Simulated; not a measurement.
# CoO, 4 atoms: a single-point run on CPU cores

Aim: a converged self-consistent solution for CoO in a cell of 4 atoms, and what it costs in time.

Method: run time, single point, PBE+U, NC, in the program early development.

**1. Starting point**

It takes space group Fm-3m (No. 225, cubic). Conventional cell: a = 4.260 Å, b = 4.260 Å, c = 4.260 Å, α = 90.00°, β = 90.00°, γ = 90.00°. Co (site symmetry m-3m) has 6 O at 2.13 Å as nearest neighbours. O (site symmetry m-3m) is surrounded by 6 Co at 2.13 Å.

Coordinates:

```
CELL_PARAMETERS angstrom
4.26000 2.13000 2.13000
2.13000 4.26000 2.13000
2.13000 2.13000 4.26000
ATOMIC_POSITIONS crystal
Co 0.00000 0.00000 0.00000
Co 0.50000 0.50000 0.50000
O 0.25000 0.25000 0.25000
O 0.75000 0.75000 0.75000
```

**2. The run**

input.yaml

```yaml
crystal:
  lattice:
    - [4.26, 2.13, 2.13]
    - [2.13, 4.26, 2.13]
    - [2.13, 2.13, 4.26]
  atoms:
    - { symbol: Co, position: [0, 0, 0], spin: 0.5 }
    - { symbol: Co, position: [0.5, 0.5, 0.5], spin: -0.5 }
    - { symbol: O, position: [0.25, 0.25, 0.25] }
    - { symbol: O, position: [0.75, 0.75, 0.75] }
kpoints:
  mp_grid: { grid: [3, 3, 3], shift: [0, 0, 0] }
hamiltonian:
  xc: pbe
  pseudopotentials: { kind: nc }
  hubbard: [{ species: Co, l: d, shell: 3, u_eff: 4.0 }]
scf:
  occupations: { method: fermi_dirac }
  convergence: { dm_fallback: { after: 8, dr2: "1.0e-12 eV" } }
magnetization:
  spin_polarized: true
```

The run is started by

```
> dft run input --backend cpu --max-ram 8GiB --threads 2 --events-out ev
```

Output is read from the event file ev (JSON lines; wall_s counts from the launch). Shown abridged and rounded, without the events on hardware, phases and memory, routine notices, empty fields, tables of k points and occupations, and bookkeeping fields. The stream was stored slimmed: long arrays are kept only as their count, sum of squares and largest size, and of events that repeat many times not all were kept.

ev, shortened:

```text
{"event":"step_started","wall_s":0.325,"data":{"kind":"scf"}}
{"event":"scf_started","wall_s":0.378,"data":{"index":0,"role":"production"}}
[...]
{"event":"finished","wall_s":3.340,"data":{"n_iterations":17,"converged":true,"free_energy_ev":-9251.079333,"memory":{"peak_rss_gib":0.571899}}}
{"event":"step_finished","wall_s":3.349,"data":{"kind":"scf"}}
```

Wall time 3.4 s (2 threads of Arm Neoverse V2 (Grace), shared host); peak memory 0.9 GiB. 

**3. What the events give**

Residual in the first SCF:

(pass, log10 dr2): (1, 2.0), (2, 1.9), (3, 1.0), (5, -0.9), (6, 0.2), (7, -0.4), (8, -2.4), (10, -2.1), (11, -2.9), (12, -3.4), (13, -3.8), (15, -5.9), (16, -6.9), (17, -8.4)

Where the time went, from the events:

| stage | seconds | share (%) |
| --- | --- | --- |
| start-up | 0.38 | 11 |
| first SCF | 3 | 88 |
| all after it | 0.01 | 0 |

**4. What came out**

| quantity | value |
| --- | --- |
| time per pass of the first SCF | 0.17 s |
| free energy | -9251.0793 eV (-2312.7698 eV/atom) |
| electrons solved for | 46 |
| SCF passes in all | 17 |
| total and absolute magnetisation | 0.00, 5.42 μB |
| site moments | Co -2.53 to +2.53, O +0.00 μB |
| wall time | 3.4 s (2 threads of Arm Neoverse V2 (Grace), shared host) |

**Reading.** The largest share of the engine's clock (88 %) was the first SCF. The moments cancel; this is the state that this run reached, and no search of other orders stands behind it. The k sampling stands for a supercell only 8 Å thick at its thinnest, so the values belong to these settings.
